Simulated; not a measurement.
# RbCu3: one candidate structure, part 2 of 3

Where does RbCu3 go from the start given, anti-Li3N type (P6/mmm, No. 191)?

DFT PBE, scalar-relativistic, plane waves, PAW. The steps go on from the part before.

## 3. Coarse relaxation (candidate A)

Input file input.yaml:

```yaml
crystal:
  lattice:
    - [4.496269583, 0.0, 0.0]
    - [-2.2481347915, 3.8938836813, 0.0]
    - [0.0, 0.0, 4.7453459622]
  atoms:
    - { symbol: Rb, position: [0.0, 0.0, 0.0] }
    - { symbol: Cu, position: [0.0, 0.0, 0.5] }
    - { symbol: Cu, position: [0.3333333333, 0.6666666667, 0.0] }
    - { symbol: Cu, position: [0.6666666667, 0.3333333333, 0.0] }
basis:
  ecutwfc: 420
kpoints:
  mp_grid: { grid: [6, 6, 4] }
hamiltonian:
  xc: pbe
scf:
  occupations: { method: gaussian, width: 0.1 }
  lower_state_search: "off"
output:
  forces: true
  stress: true
  eigenvalues: true
relax:
  adjacent_minimum: "off"
  f_tol: 0.04
  max_steps: 70
  cell: { stress_tol: 0.4 }
```

The run is started by

```sh
$ dft run input.yaml --threads 1 --pin off --max-ram 2560MiB --backend cpu --events-out ev --progress --plain --runs-dir out
```

Output:

```text
Warning: RAYON_NUM_THREADS=1 ignored (pool sized by the plan → 1); use --threads N
Engine: dft, aarch64-unknown-linux-gnu
Pseudopotentials: kind: paw
Pseudopotential: Rb, paw, valence charge 9, recommended cutoff 420 eV (normal), Rb.paw
Pseudopotential: Cu, paw, valence charge 19, recommended cutoff 420 eV (normal), Cu.paw
Functional definition: PBE
  parameter kappa = 0.804
  parameter beta = 0.06672455060314922
  exchange = pbe_x(kappa = kappa, mu = beta*pi^2/3)
  correlation = pbe_c(beta = beta)
Crystal: 4 atoms, lattice volume = 83.081 Å³
Basis set: ecut = 420 eV, 1629 PW (Γ), exchange–correlation on 64×64×64 points (8 copies of the dense FFT grid, shifted against one another)
Bands: 40, of which v1, the nominal top of the filled ones, is band 33 counted from 1 (32 counted from 0)
Symmetry: 24 space group operations
Space group: P6/mmm (ITA 191), of the structure as read, at distance tolerance 4.4e-5 Å
k-points: 21 of 144
Non-local potential: Rb, projectors of the file, l = 0: 3, l = 1: 2, l = 2: 2
Non-local potential: Cu, projectors of the file, l = 0: 3, l = 1: 2, l = 2: 3, l = 3: 1
PAW form: soft (Blöchl's): semilocal exchange-correlation on the pseudo side does not see the compensation charge
PAW one-centre angular grid: Rb, 110 points (default); XC on 64 Gauss nodes
PAW one-centre angular grid: Cu, 590 points (default); XC on 64 Gauss nodes
Initial density: superposition of atomic densities (neutral atoms: chi_scale 0, normalization atom), corrected by the library's trained network
Initial wavefunctions: pseudopotential atomic-orbital guess
Functional: x = pbe(κ = 0.804, μ = 0.2195149727645171), c = pbe(β = 0.06672455060314922)
SCF iter   1: F=—  HF=-23134.160445 eV  |F-HF|=—  |Δ(HF+E_count)|=         —  Δρ=1.12e-2  dr2=1.42e-1  ethr=1.77e-3  ⟨swp⟩=6.3  Hψ=3568  notcnv=0  defer=1
preconditioner: auto → LDOS  [metal: Δε(μ)=0.075 eV  Ē_g=9.079 eV  σ=0.100 eV  W_gap=0.40  n_scr=20 (ndim 8)  ℏωp=26.4 eV  f_vac=0.122  D(μ)=2.36/eV (n_scr^D=20)  β→1.0]
SCF iter   2: F=—  HF=-23134.145516 eV  |F-HF|=—  |Δ(HF+E_count)|=   1.49e-2  Δρ=1.46e-2  dr2=9.10e-2  ethr=2.15e-4  ⟨swp⟩=2.1  Hψ=1546  notcnv=0  defer=35
SCF iter   3: F=—  HF=-23134.143896 eV  |F-HF|=—  |Δ(HF+E_count)|=   1.62e-3  Δρ=1.16e-2  dr2=7.12e-2  ethr=1.38e-4  ⟨swp⟩=2.0  Hψ=1568  notcnv=0  defer=35
SCF iter   4: F=—  HF=-23134.129577 eV  |F-HF|=—  |Δ(HF+E_count)|=   1.43e-2  Δρ=4.41e-3  dr2=1.11e-2  ethr=1.08e-4  ⟨swp⟩=2.0  Hψ=1180  notcnv=0  defer=34
SCF iter   5: F=—  HF=-23134.127902 eV  |F-HF|=—  |Δ(HF+E_count)|=   1.67e-3  Δρ=2.46e-3  dr2=2.99e-3  ethr=1.68e-5  ⟨swp⟩=2.0  Hψ=1142  notcnv=0  defer=34
SCF iter   6: F=—  HF=-23134.127280 eV  |F-HF|=—  |Δ(HF+E_count)|=   6.22e-4  Δρ=4.36e-4  dr2=1.14e-4  ethr=4.52e-6  ⟨swp⟩=2.0  Hψ=1059  notcnv=0  defer=34
SCF iter   7: F=—  HF=-23134.127261 eV  |F-HF|=—  |Δ(HF+E_count)|=   1.89e-5  Δρ=8.04e-5  dr2=5.78e-6  ethr=1.73e-7  ⟨swp⟩=2.0  Hψ=1121  notcnv=0  defer=34
SCF iter   8: F=—  HF=-23134.127298 eV  |F-HF|=—  |Δ(HF+E_count)|=   3.69e-5  Δρ=1.90e-5  dr2=5.24e-7  ethr=8.76e-9  ⟨swp⟩=2.0  Hψ=1205  notcnv=0  defer=34
SCF iter   9: F=-23134.127298 eV  HF=-23134.127298 eV  |F-HF|=2.00e-9  |Δ(HF+E_count)|=   4.85e-8  Δρ=2.85e-6  dr2=4.79e-9  ethr=1.52e-10  ⟨swp⟩=10.1  Hψ=3900  notcnv=0
SCF 1 converged in 9 iterations: F = -23134.127298 eV  dr2 = 4.79e-9
relax step   1: F+E_penalty+E_count = -23134.12729828 eV  Δ(F+E_penalty+E_count) = +0.000e0 eV  max|allowed force component| = 2.220e-16 eV/Å  Δτ_max = 0.0000 Å  P = +16.275 GPa  Ω = 83.081 Å³  (9 SCF iters, dr2 threshold 1.00e-7 eV, accepted)
Crystal: 4 atoms, lattice volume = 95.648 Å³
Basis set: ecut = 420 eV, 1883 PW (Γ), exchange–correlation on 64×64×64 points (8 copies of the dense FFT grid, shifted against one another)
Initial density: handed on by an earlier stage of this run
Initial wavefunctions: those handed on with the density
iter 1 solved again at ethr=8.27e-4 eV; its pass at ethr=3.10e-3 eV (dr2=5.46e-1 eV) is discarded
SCF iter   1: F=—  HF=-23135.202419 eV  |F-HF|=—  |Δ(HF+E_count)|=         —  Δρ=2.62e-2  dr2=5.47e-1  ethr=8.27e-4  ⟨swp⟩=1.0  Hψ=4417  notcnv=0
preconditioner: auto → LDOS  [metal: Δε(μ)=0.063 eV  Ē_g=7.692 eV  σ=0.100 eV  W_gap=0.33  n_scr=22 (ndim 8)  ℏωp=24.0 eV  f_vac=0.131  D(μ)=4.88/eV (n_scr^D=52)  β→1.0]
SCF iter   2: F=—  HF=-23135.730737 eV  |F-HF|=—  |Δ(HF+E_count)|=   5.28e-1  Δρ=8.05e-2  dr2=3.59e0  ethr=8.27e-4  ⟨swp⟩=3.2  Hψ=2086  notcnv=0  recentre
SCF iter   3: F=—  HF=-23135.110738 eV  |F-HF|=—  |Δ(HF+E_count)|=   6.20e-1  Δρ=1.14e-2  dr2=1.04e-1  ethr=8.27e-4  ⟨swp⟩=2.9  Hψ=1885  notcnv=0  defer=33
SCF iter   4: F=—  HF=-23135.090132 eV  |F-HF|=—  |Δ(HF+E_count)|=   2.06e-2  Δρ=3.52e-3  dr2=7.82e-3  ethr=1.58e-4  ⟨swp⟩=2.0  Hψ=1343  notcnv=0  defer=32
SCF iter   5: F=—  HF=-23135.089474 eV  |F-HF|=—  |Δ(HF+E_count)|=   6.58e-4  Δρ=1.37e-3  dr2=1.16e-3  ethr=1.18e-5  ⟨swp⟩=2.0  Hψ=1152  notcnv=0  defer=32
SCF iter   6: F=—  HF=-23135.090387 eV  |F-HF|=—  |Δ(HF+E_count)|=   9.13e-4  Δρ=6.97e-4  dr2=4.07e-4  ethr=1.76e-6  ⟨swp⟩=2.0  Hψ=1208  notcnv=0  defer=32
SCF iter   7: F=—  HF=-23135.090341 eV  |F-HF|=—  |Δ(HF+E_count)|=   4.55e-5  Δρ=1.93e-4  dr2=5.04e-5  ethr=6.16e-7  ⟨swp⟩=2.1  Hψ=1062  notcnv=0  defer=32
SCF iter   8: F=—  HF=-23135.090370 eV  |F-HF|=—  |Δ(HF+E_count)|=   2.87e-5  Δρ=5.36e-5  dr2=2.46e-6  ethr=7.64e-8  ⟨swp⟩=2.0  Hψ=1159  notcnv=0  defer=32
SCF iter   9: F=-23135.090370 eV  HF=-23135.090370 eV  |F-HF|=1.77e-7  |Δ(HF+E_count)|=   9.89e-8  Δρ=1.88e-5  dr2=2.54e-7  ethr=6.06e-10  ⟨swp⟩=9.4  Hψ=4090  notcnv=0
SCF 2 converged in 9 iterations: F = -23135.090370 eV  dr2 = 2.54e-7
relax step   2: F+E_penalty+E_count = -23135.09036987 eV  Δ(F+E_penalty+E_count) = -9.631e-1 eV  max|allowed force component| = 7.401e-17 eV/Å  Δτ_max = 0.0000 Å  P = +9.377 GPa  Ω = 95.648 Å³  energy of the carried Pulay correction = -3.940e-3 eV  (9 SCF iters, dr2 threshold 4.00e-7 eV, accepted)
Crystal: 4 atoms, lattice volume = 106.899 Å³
Basis set: ecut = 420 eV, 2123 PW (Γ), exchange–correlation on 64×64×64 points (8 copies of the dense FFT grid, shifted against one another)
iter 1 solved again at ethr=5.09e-4 eV; its pass at ethr=3.10e-3 eV (dr2=3.36e-1 eV) is discarded
SCF iter   1: F=—  HF=-23135.688246 eV  |F-HF|=—  |Δ(HF+E_count)|=         —  Δρ=1.94e-2  dr2=3.37e-1  ethr=5.09e-4  ⟨swp⟩=1.0  Hψ=4500  notcnv=0
preconditioner: auto → LDOS  [metal: Δε(μ)=0.071 eV  Ē_g=7.251 eV  σ=0.100 eV  W_gap=0.36  n_scr=22 (ndim 8)  ℏωp=22.7 eV  f_vac=0.170  D(μ)=3.63/eV (n_scr^D=22)  β→1.0]
SCF iter   2: F=—  HF=-23135.944442 eV  |F-HF|=—  |Δ(HF+E_count)|=   2.56e-1  Δρ=5.52e-2  dr2=1.85e0  ethr=5.09e-4  ⟨swp⟩=3.0  Hψ=2030  notcnv=0  recentre
SCF iter   3: F=—  HF=-23135.637483 eV  |F-HF|=—  |Δ(HF+E_count)|=   3.07e-1  Δρ=9.81e-3  dr2=8.51e-2  ethr=5.09e-4  ⟨swp⟩=2.0  Hψ=1815  notcnv=0  defer=34
SCF iter   4: F=—  HF=-23135.621106 eV  |F-HF|=—  |Δ(HF+E_count)|=   1.64e-2  Δρ=2.12e-3  dr2=4.63e-3  ethr=1.29e-4  ⟨swp⟩=2.0  Hψ=1187  notcnv=0  defer=34
SCF iter   5: F=—  HF=-23135.621328 eV  |F-HF|=—  |Δ(HF+E_count)|=   2.23e-4  Δρ=1.18e-3  dr2=1.07e-3  ethr=7.02e-6  ⟨swp⟩=2.0  Hψ=1149  notcnv=0  defer=34
SCF iter   6: F=—  HF=-23135.621879 eV  |F-HF|=—  |Δ(HF+E_count)|=   5.50e-4  Δρ=7.54e-4  dr2=3.87e-4  ethr=1.62e-6  ⟨swp⟩=2.0  Hψ=1070  notcnv=0  defer=34
SCF iter   7: F=—  HF=-23135.622018 eV  |F-HF|=—  |Δ(HF+E_count)|=   1.39e-4  Δρ=1.92e-4  dr2=3.42e-5  ethr=5.87e-7  ⟨swp⟩=2.0  Hψ=1162  notcnv=0  defer=34
SCF iter   8: F=—  HF=-23135.622021 eV  |F-HF|=—  |Δ(HF+E_count)|=   3.05e-6  Δρ=5.48e-5  dr2=3.24e-6  ethr=5.19e-8  ⟨swp⟩=2.0  Hψ=1208  notcnv=0  defer=34
SCF iter   9: F=-23135.622021 eV  HF=-23135.622021 eV  |F-HF|=1.20e-8  |Δ(HF+E_count)|=   3.57e-7  Δρ=6.04e-6  dr2=3.83e-8  ethr=6.06e-10  ⟨swp⟩=9.1  Hψ=4031  notcnv=0
SCF 3 converged in 9 iterations: F = -23135.622021 eV  dr2 = 3.83e-8
relax step   3: F+E_penalty+E_count = -23135.62202058 eV  Δ(F+E_penalty+E_count) = -5.317e-1 eV  max|allowed force component| = 1.619e-17 eV/Å  Δτ_max = 0.0000 Å  P = +5.553 GPa  Ω = 106.899 Å³  energy of the carried Pulay correction = -7.023e-3 eV  (9 SCF iters, dr2 threshold 4.00e-7 eV, accepted)
[... from here on, the SCF cycles and remarks between the steps are left out ...]
relax step   4: F+E_penalty+E_count = -23135.88119618 eV  Δ(F+E_penalty+E_count) = -2.592e-1 eV  max|allowed force component| = 9.541e-18 eV/Å  Δτ_max = 0.0000 Å  P = +1.274 GPa  Ω = 118.793 Å³  energy of the carried Pulay correction = -9.913e-3 eV  (9 SCF iters, dr2 threshold 4.00e-7 eV, accepted)
relax step   5: F+E_penalty+E_count = -23135.89391176 eV  Δ(F+E_penalty+E_count) = -1.272e-2 eV  max|allowed force component| = 1.590e-17 eV/Å  Δτ_max = 0.0000 Å  P = -0.372 GPa  Ω = 122.929 Å³  energy of the carried Pulay correction = -1.084e-2 eV  (8 SCF iters, dr2 threshold 4.00e-7 eV, accepted)
relax step   6: F+E_penalty+E_count = -23135.89518519 eV  Δ(F+E_penalty+E_count) = -1.273e-3 eV  max|allowed force component| = 1.850e-17 eV/Å  Δτ_max = 0.0000 Å  P = +0.018 GPa  Ω = 121.979 Å³  energy of the carried Pulay correction = -1.063e-2 eV  (7 SCF iters, dr2 threshold 4.00e-7 eV, accepted)
relax step   7: F+E_penalty+E_count = -23136.07342158 eV  Δ(F+E_penalty+E_count) = -1.782e-1 eV  max|allowed force component| = 2.313e-17 eV/Å  Δτ_max = 0.0000 Å  P = +3.037 GPa  Ω = 121.979 Å³  stress off target by 3.87e0 GPa  SCF on the basis re-selected at this cell (its energy is not comparable with the rows above)  (10 SCF iters)
relax step   8: F+E_penalty+E_count = -23136.18656690 eV  Δ(F+E_penalty+E_count) = -1.131e-1 eV  max|allowed force component| = 8.095e-18 eV/Å  Δτ_max = 0.0000 Å  P = +2.172 GPa  Ω = 128.704 Å³  energy of the carried Pulay correction = -1.674e-3 eV  (8 SCF iters, dr2 threshold 4.00e-7 eV, accepted)
relax step   9: F+E_penalty+E_count = -23136.30535429 eV  Δ(F+E_penalty+E_count) = -1.188e-1 eV  max|allowed force component| = 4.626e-18 eV/Å  Δτ_max = 0.0000 Å  P = +1.086 GPa  Ω = 139.916 Å³  energy of the carried Pulay correction = -6.197e-3 eV  (9 SCF iters, dr2 threshold 4.00e-7 eV, accepted)
relax step  10: F+E_penalty+E_count = -23136.35341643 eV  Δ(F+E_penalty+E_count) = -4.806e-2 eV  max|allowed force component| = 2.313e-17 eV/Å  Δτ_max = 0.0000 Å  P = +0.216 GPa  Ω = 150.406 Å³  energy of the carried Pulay correction = -1.040e-2 eV  (8 SCF iters, dr2 threshold 4.00e-7 eV, accepted)
relax step  11: F+E_penalty+E_count = -23136.35681183 eV  Δ(F+E_penalty+E_count) = -3.395e-3 eV  max|allowed force component| = 8.095e-18 eV/Å  Δτ_max = 0.0000 Å  P = +0.041 GPa  Ω = 152.495 Å³  energy of the carried Pulay correction = -1.117e-2 eV  (7 SCF iters, dr2 threshold 4.00e-7 eV, accepted)
relax step  12: F+E_penalty+E_count = -23136.37693852 eV  Δ(F+E_penalty+E_count) = -2.013e-2 eV  max|allowed force component| = 1.272e-17 eV/Å  Δτ_max = 0.0000 Å  P = +0.326 GPa  Ω = 152.495 Å³  stress off target by 6.60e-1 GPa  SCF on the basis re-selected at this cell (its energy is not comparable with the rows above)  (12 SCF iters)
relax step  13: F+E_penalty+E_count = -23136.38759998 eV  Δ(F+E_penalty+E_count) = -1.066e-2 eV  max|allowed force component| = 4.626e-18 eV/Å  Δτ_max = 0.0000 Å  P = +0.146 GPa  Ω = 157.340 Å³  energy of the carried Pulay correction = -8.838e-4 eV  (8 SCF iters, dr2 threshold 4.00e-7 eV, accepted)
relax step  14: F+E_penalty+E_count = -23136.39134712 eV  Δ(F+E_penalty+E_count) = -3.747e-3 eV  max|allowed force component| = 1.995e-17 eV/Å  Δτ_max = 0.0000 Å  P = +0.010 GPa  Ω = 162.120 Å³  energy of the carried Pulay correction = -1.975e-3 eV  (9 SCF iters, accepted)
iter 1 solved again at ethr=6.46e-7 eV; its pass at ethr=3.10e-3 eV (dr2=4.26e-4 eV) is discarded
SCF iter   1: F=—  HF=-23136.355035 eV  |F-HF|=—  |Δ(HF+E_count)|=         —  Δρ=6.52e-4  dr2=1.60e-4  ethr=6.46e-7  ⟨swp⟩=3.0  Hψ=5544  notcnv=0
preconditioner: auto → LDOS  [metal: Δε(μ)=0.089 eV  Ē_g=6.072 eV  σ=0.100 eV  W_gap=0.43  n_scr=28 (ndim 8)  ℏωp=18.4 eV  f_vac=0.329  D(μ)=3.48/eV (n_scr^D=22)  β→1.0]
SCF iter   2: F=—  HF=-23136.392632 eV  |F-HF|=—  |Δ(HF+E_count)|=   3.76e-2  Δρ=6.60e-4  dr2=4.87e-4  ethr=2.43e-7  ⟨swp⟩=2.6  Hψ=1393  notcnv=0  recentre
SCF iter   3: F=—  HF=-23136.378020 eV  |F-HF|=—  |Δ(HF+E_count)|=   1.46e-2  Δρ=3.57e-4  dr2=4.71e-5  ethr=2.43e-7  ⟨swp⟩=2.4  Hψ=1528  notcnv=0
SCF iter   4: F=—  HF=-23136.390280 eV  |F-HF|=—  |Δ(HF+E_count)|=   1.23e-2  Δρ=1.37e-4  dr2=1.43e-5  ethr=7.13e-8  ⟨swp⟩=2.5  Hψ=1232  notcnv=0
SCF iter   5: F=—  HF=-23136.391607 eV  |F-HF|=—  |Δ(HF+E_count)|=   1.33e-3  Δρ=1.06e-4  dr2=1.38e-5  ethr=2.17e-8  ⟨swp⟩=2.0  Hψ=1190  notcnv=0
SCF iter   6: F=—  HF=-23136.391952 eV  |F-HF|=—  |Δ(HF+E_count)|=   3.45e-4  Δρ=6.87e-5  dr2=2.26e-6  ethr=2.09e-8  ⟨swp⟩=2.0  Hψ=1144  notcnv=0
SCF iter   7: F=—  HF=-23136.392537 eV  |F-HF|=—  |Δ(HF+E_count)|=   5.85e-4  Δρ=1.09e-5  dr2=2.46e-7  ethr=3.42e-9  ⟨swp⟩=2.3  Hψ=1212  notcnv=0
SCF iter   8: F=—  HF=-23136.392540 eV  |F-HF|=—  |Δ(HF+E_count)|=   3.37e-6  Δρ=6.56e-6  dr2=1.51e-7  ethr=3.72e-10  ⟨swp⟩=2.0  Hψ=1148  notcnv=0
SCF iter   9: F=—  HF=-23136.392540 eV  |F-HF|=—  |Δ(HF+E_count)|=   2.59e-8  Δρ=3.14e-6  dr2=3.02e-8  ethr=2.29e-10  ⟨swp⟩=2.0  Hψ=1064  notcnv=0
SCF iter  10: F=-23136.392540 eV  HF=-23136.392540 eV  |F-HF|=1.82e-10  |Δ(HF+E_count)|=   2.64e-9  Δρ=3.35e-7  dr2=5.80e-10  ethr=3.88e-12  ⟨swp⟩=3.1  Hψ=3172  notcnv=0
SCF 15 converged in 10 iterations: F = -23136.392540 eV  dr2 = 5.80e-10
relax step  15: F+E_penalty+E_count = -23136.39254012 eV  Δ(F+E_penalty+E_count) = -1.193e-3 eV  max|allowed force component| = 1.735e-17 eV/Å  Δτ_max = 0.0000 Å  P = -0.013 GPa  Ω = 162.120 Å³  stress off target by 4.51e-2 GPa  SCF on the basis re-selected at this cell (its energy is not comparable with the rows above)  (10 SCF iters)
basis re-selected at this cell: Δ(F+E_penalty+E_count) = -1.193e-3 eV, ΔP = -0.023 GPa vs the last step (what re-selecting the basis moved, of the pressure what is left beyond the Pulay correction that the steps carried, after the strain that the cell walked since its last selection, with what the two solves' SCF thresholds leave and, on support functions, any second-order correction that the steps lacked; it is no measure of the basis error at this ecutwfc). This SCF's stress stands 4.51e-2 GPa from its target on what of the cell is left free (relax.cell.stress_tol is 4.00e-1 GPa) and its largest allowed force component is 1.73e-17 eV/Å (relax.f_tol is 4.00e-2 eV/Å): within both
SCF converged after 10 iterations
Free energy (F): -23136.392540 eV
Harris-Foulkes:  -23136.392540 eV  (|F-HF|=1.82e-10)
Internal energy: -23136.375038 eV  (E = F + TS)
E sigma→0 (E₀):  -23136.383789 eV
Entropy (-TS):   -0.017503 eV (-4.376 meV/atom)
Fermi energy:    2.422075 eV
--- Per-component energies (eV) ---
  E_band       = -1893.460118
  E_kinetic    = 1094.089925
  E_local      = -20192.433839  (includes V_loc(G=0)·N_el)
  E_nonlocal   = 1384.959929
  E_hartree    = 8876.000840
  E_xc         = -387.222199
  E_vxc        = -466.922809  (∫ρ·V_xc dr)
  E_paw        = -7645.694161  (= ΣΔE_a)
  E_vpaw       = -1465.158562  (= ΣTr[D̂ρ^β])
  E_aug_tail   = 0.000922  (compensation charges beyond the density's cutoff)
  E_ewald      = -6266.076454
  E_smearing   = -0.017503  (= −TS)
  E_closure    = -0.000000  (closes the sum)
  Σ components = -23136.392540   (vs F -23136.392540, Δ=0.00e0)
--- Forces (eV/Å), atoms counted from 1 ---
  atom   1  Rb    -0.00000000    -0.00000000     0.00000000
  atom   2  Cu     0.00000000     0.00000000     0.00000000
  atom   3  Cu    -0.00000000    -0.00000000     0.00000000
  atom   4  Cu     0.00000000     0.00000000     0.00000000
  max |Σ_I F_I| component: 4.63e-18 eV/Å
--- Stress (GPa, compression-positive) ---
       -0.041364       0.000000       0.000000
       -0.000000      -0.041364       0.000000
        0.000000       0.000000       0.045063
  P = ⅓ Tr σ = -0.0126 GPa (-0.126 kbar)
--- Band table (eV; the first three rows and the last of 21) ---
  k-point 0: bands = ["-108.7048", "-108.7046", "-108.0038", "-66.1650", "-66.1650", "-66.1616", "-66.1616", "-66.0156", "-66.0151", "-65.5008", "-65.3928", "-65.3928", "-24.2272", "-8.4790", "-8.4790", "-8.4014", "-0.7359", "0.8617", "0.8617", "0.9104", "0.9881", "0.9881", "1.0821", "1.0821", "1.1973", "1.1973", "1.2705", "1.5485", "1.6552", "1.6552", "1.7546", "1.7546", "2.3047", "4.5158", "4.8033", "4.8033", "5.4212", "7.7005", "7.7005", "8.8883"]
  k-point 1: bands = ["-108.7049", "-108.7046", "-108.0039", "-66.1650", "-66.1650", "-66.1617", "-66.1617", "-66.0156", "-66.0151", "-65.5008", "-65.3928", "-65.3928", "-24.2271", "-8.4790", "-8.4790", "-8.4108", "-0.6558", "0.8621", "0.8621", "0.9817", "0.9855", "0.9855", "1.0818", "1.0818", "1.2008", "1.2008", "1.2722", "1.5980", "1.6591", "1.6591", "1.7582", "1.7582", "1.9870", "4.8149", "4.8149", "4.9570", "5.4522", "7.3698", "7.3698", "7.8516"]
  k-point 2: bands = ["-108.7049", "-108.7046", "-108.0039", "-66.1650", "-66.1650", "-66.1617", "-66.1617", "-66.0157", "-66.0151", "-65.5008", "-65.3928", "-65.3928", "-24.2270", "-8.4790", "-8.4790", "-8.4201", "-0.5709", "0.8624", "0.8624", "0.9829", "0.9829", "1.0815", "1.0815", "1.1189", "1.2043", "1.2043", "1.2740", "1.5878", "1.6630", "1.6630", "1.6959", "1.7619", "1.7619", "4.8267", "4.8267", "5.4849", "5.9399", "6.2523", "7.1514", "7.1514"]
  k-point 20: bands = ["-108.7047", "-108.7047", "-108.0039", "-66.1653", "-66.1633", "-66.1633", "-66.1614", "-66.0154", "-66.0154", "-65.5008", "-65.3928", "-65.3928", "-24.2246", "-8.5373", "-8.5373", "-8.4119", "0.5441", "0.5441", "0.6243", "0.9222", "1.0511", "1.0511", "1.2063", "1.2063", "1.2722", "1.2767", "1.6169", "1.6169", "1.6565", "1.7635", "1.7635", "2.1947", "2.1947", "2.6521", "3.8211", "4.5912", "4.5912", "6.4346", "8.3187", "8.3187"]
--- Relaxed structure (12 steps of the walk, 12 accepted, 3 SCFs on fresh bases) ---
  F+E_penalty+E_count = -23136.39254012 eV   max|allowed force component| = 1.735e-17 eV/Å   (the final SCF, on the basis selected at the relaxed cell)
  cell:  # Å, volume = 162.1198 Å³
    - [5.373399391605952, 2.728733528707709e-34, 0.0]
    - [-2.686699695802976, 4.653500377810602, 0.0]
    - [0.0, 0.0, 6.483465009783307]
  atoms:
    - { symbol: Rb, position: [4.069365911291371e-34, 9.595830321881825e-35, 0.0] }
    - { symbol: Cu, position: [1.1479804343747155e-34, 5.602934483246434e-35, 0.5] }
    - { symbol: Cu, position: [0.3333333333333333, 0.6666666666666667, 0.0] }
    - { symbol: Cu, position: [0.6666666666666667, 0.3333333333333333, 0.0] }
```

Run time: 1.9 min. Hardware: 1 thread of Arm Neoverse V1, shared host; peak memory 0.44 GiB.

Step by step:

| step | energy from step 1 (eV/cell) | largest force component (eV/Å) | pressure (GPa) | volume (Å³) |
| --- | --- | --- | --- | --- |
| 1 | 0.0000 | 0.0000 | 16.28 | 83.08 |
| 2 | -0.9631 | 0.0000 | 9.38 | 95.65 |
| 3 | -1.4947 | 0.0000 | 5.55 | 106.90 |
| 4 | -1.7539 | 0.0000 | 1.27 | 118.79 |
| 5 | -1.7666 | 0.0000 | -0.37 | 122.93 |
| 6 | -1.7679 | 0.0000 | 0.02 | 121.98 |
| 7 | -1.9461 | 0.0000 | 3.04 | 121.98 |
| 8 | -2.0593 | 0.0000 | 2.17 | 128.70 |
| 9 | -2.1781 | 0.0000 | 1.09 | 139.92 |
| 10 | -2.2261 | 0.0000 | 0.22 | 150.41 |
| 11 | -2.2295 | 0.0000 | 0.04 | 152.50 |
| 12 | -2.2496 | 0.0000 | 0.33 | 152.50 |
| 13 | -2.2603 | 0.0000 | 0.15 | 157.34 |
| 14 | -2.2640 | 0.0000 | 0.01 | 162.12 |
| 15 | -2.2652 | 0.0000 | -0.01 | 162.12 |

Step 1 is the start. Steps 7, 12, 15 each repeat the geometry before them on a plane-wave basis chosen anew, so the energy can jump there without any move.

|  | before | after | change |
| --- | --- | --- | --- |
| a (Å) | 4.496 | 5.373 | +19.5 % |
| b (Å) | 4.496 | 5.373 | +19.5 % |
| c (Å) | 4.745 | 6.483 | +36.6 % |
| volume (Å³/atom) | 20.77 | 40.53 | +95.1 % |
| shortest distance (Å) | 2.373 | 3.102 | +30.8 % |
| space group (0.01 Å) | P6/mmm | P6/mmm | same |

The run keeps the 24 symmetry operations of the start, so it could not have lowered the symmetry.

[end of part 2 of 3]
